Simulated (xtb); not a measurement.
# GFN-FF run of C2H3BO (SMILES OC1=CB1)

Aim: the energy change on altering one bond length of C2H3BO at GFN-FF, from 2 runs. 

The calculation is run with xtb 6.7.1.

2 further runs of the same task are left out: 2 set aside as unsound or not needed.

**1. The molecule**

C2H3BO has 7 atoms, charge 0, and is taken as a singlet. SMILES: `OC1=CB1`. The coordinates come from a GFN2-xTB relaxation. This is one conformer, not always the lowest.

Bond lengths: O1–C2 1.335 Å, C2–C3 1.360 Å, C2–B4 1.483 Å, C3–B4 1.481 Å, O1–H5 0.966 Å, C3–H6 1.070 Å, B4–H7 1.153 Å. Angles: O1–C2–C3 138.2°, O1–C2–B4 159.2°, C3–C2–B4 62.6°, C2–C3–B4 62.8°, C2–B4–C3 54.6°, C2–O1–H5 111.0°, C2–C3–H6 138.0°, B4–C3–H6 159.2°, C2–B4–H7 152.5°, C3–B4–H7 152.9°.

**2. Energy and gradient at GFN-FF**

Contents of geom.xyz:

```xyz
7

O     -1.69535000     0.26174000     0.03346000
C     -0.37444000     0.06902000     0.00399000
C      0.59880000    -0.40397000     0.82746000
B      1.01059000     0.03773000    -0.52478000
H     -2.00964000     0.63419000    -0.80095000
H      0.67917000    -0.80055000     1.81792000
H      1.79086000     0.20183000    -1.35711000
```

Launch:

```console
$ xtb --grad --gff -- geom.xyz > xtb.out
```

The log of the run:

```text
* xtb version 6.7.1
[...]
         ::                     SUMMARY                     ::
         :::::::::::::::::::::::::::::::::::::::::::::::::::::
         :: total energy              -1.217550911533 Eh    ::
         :: gradient norm              0.068352381818 Eh/a0 ::
         ::.................................................::
         :: bond energy               -1.247008309297 Eh    ::
         :: angle energy               0.040118699989 Eh    ::
         :: torsion energy             0.000041174140 Eh    ::
         :: repulsion energy           0.052839664182 Eh    ::
         :: electrostat energy        -0.061581500022 Eh    ::
         :: dispersion energy         -0.001986577877 Eh    ::
         :: HB energy                  0.000000000000 Eh    ::
         :: XB energy                  0.000000000000 Eh    ::
         :: bonded atm energy          0.000025937352 Eh    ::
         :: external energy            0.000000000000 Eh    ::
         :: add. restraining           0.000000000000 Eh    ::
         :: total charge              -0.000000000000 e     ::
[...]
molecular dipole:
                 x           y           z       tot (Debye)
 q only:        0.518       0.056      -0.365       1.615
           -------------------------------------------------
          | TOTAL ENERGY               -1.217550911533 Eh   |
          | GRADIENT NORM               0.068352381818 Eh/α |
           -------------------------------------------------
########################################################################
[WARNING] Runtime exception occurred
-1- gfnff_setup: Could not read topology file.
########################################################################
[...]
```

Standard error:

```text
normal termination of xtb
```

It took 0.026 s on 1 thread of Intel Xeon Platinum 8488C (Sapphire Rapids), shared host.

**3. The distorted shape**

Contents of geom.xyz:

```xyz
7

O     -1.64822100     0.20589000     0.15858200
C     -0.32731100     0.01317000     0.12911200
C      0.64592900    -0.45982000     0.95258200
B      1.05771900    -0.01812000    -0.39965800
H     -2.00964000     0.63419000    -0.80095000
H      0.72629900    -0.85640000     1.94304200
H      1.83798900     0.14598000    -1.23198800
```

Launch:

```console
$ xtb geom.xyz --gff --grad | tee geom.out
```

The log of the run:

```text
* xtb version 6.7.1
[...]
         ::                     SUMMARY                     ::
         :::::::::::::::::::::::::::::::::::::::::::::::::::::
         :: total energy              -1.205984237743 Eh    ::
         :: gradient norm              0.140387182350 Eh/a0 ::
         ::.................................................::
         :: bond energy               -1.227819211693 Eh    ::
         :: angle energy               0.039831339672 Eh    ::
         :: torsion energy             0.000039907041 Eh    ::
         :: repulsion energy           0.040532520247 Eh    ::
         :: electrostat energy        -0.056605442158 Eh    ::
         :: dispersion energy         -0.001987738390 Eh    ::
         :: HB energy                  0.000000000000 Eh    ::
         :: XB energy                  0.000000000000 Eh    ::
         :: bonded atm energy          0.000024387538 Eh    ::
         :: external energy            0.000000000000 Eh    ::
         :: add. restraining           0.000000000000 Eh    ::
         :: total charge              -0.000000000000 e     ::
[...]
molecular dipole:
                 x           y           z       tot (Debye)
 q only:        0.578       0.034      -0.335       1.701
           -------------------------------------------------
          | TOTAL ENERGY               -1.205984237743 Eh   |
          | GRADIENT NORM               0.140387182350 Eh/α |
           -------------------------------------------------
########################################################################
[WARNING] Runtime exception occurred
-1- gfnff_setup: Could not read topology file.
########################################################################
[...]
```

Standard error:

```text
normal termination of xtb
```

It took 0.022 s on 1 thread of Intel Xeon Platinum 8488C (Sapphire Rapids), shared host.

**4. Outcome**

Level: GFN-FF.

```
                                                         quantity         value
                      first shape: steric energy (arbitrary zero)   -1.21755 Eh
                 first shape: dipole moment (from atomic charges)        1.61 D
                                   first shape: dispersion energy  -5.22 kJ/mol
                            first shape: largest force on an atom    2.170 eV/Å
                  distorted shape: steric energy (arbitrary zero)   -1.20598 Eh
             distorted shape: dipole moment (from atomic charges)        1.70 D
                               distorted shape: dispersion energy  -5.22 kJ/mol
                        distorted shape: largest force on an atom    4.731 eV/Å
energy change with the O1–H5 bond stretched from 0.966 to 1.111 Å      0.315 eV
```

What this shows: With the O1–H5 bond stretched from 0.966 to 1.111 Å the energy rises by 0.31 eV (7.3 kcal/mol). The first shape isn't relaxed at this level, so the change isn't measured from a minimum. The largest force (first shape) is 2.17 eV/Å: the shape isn't a stationary point for this species at this level.
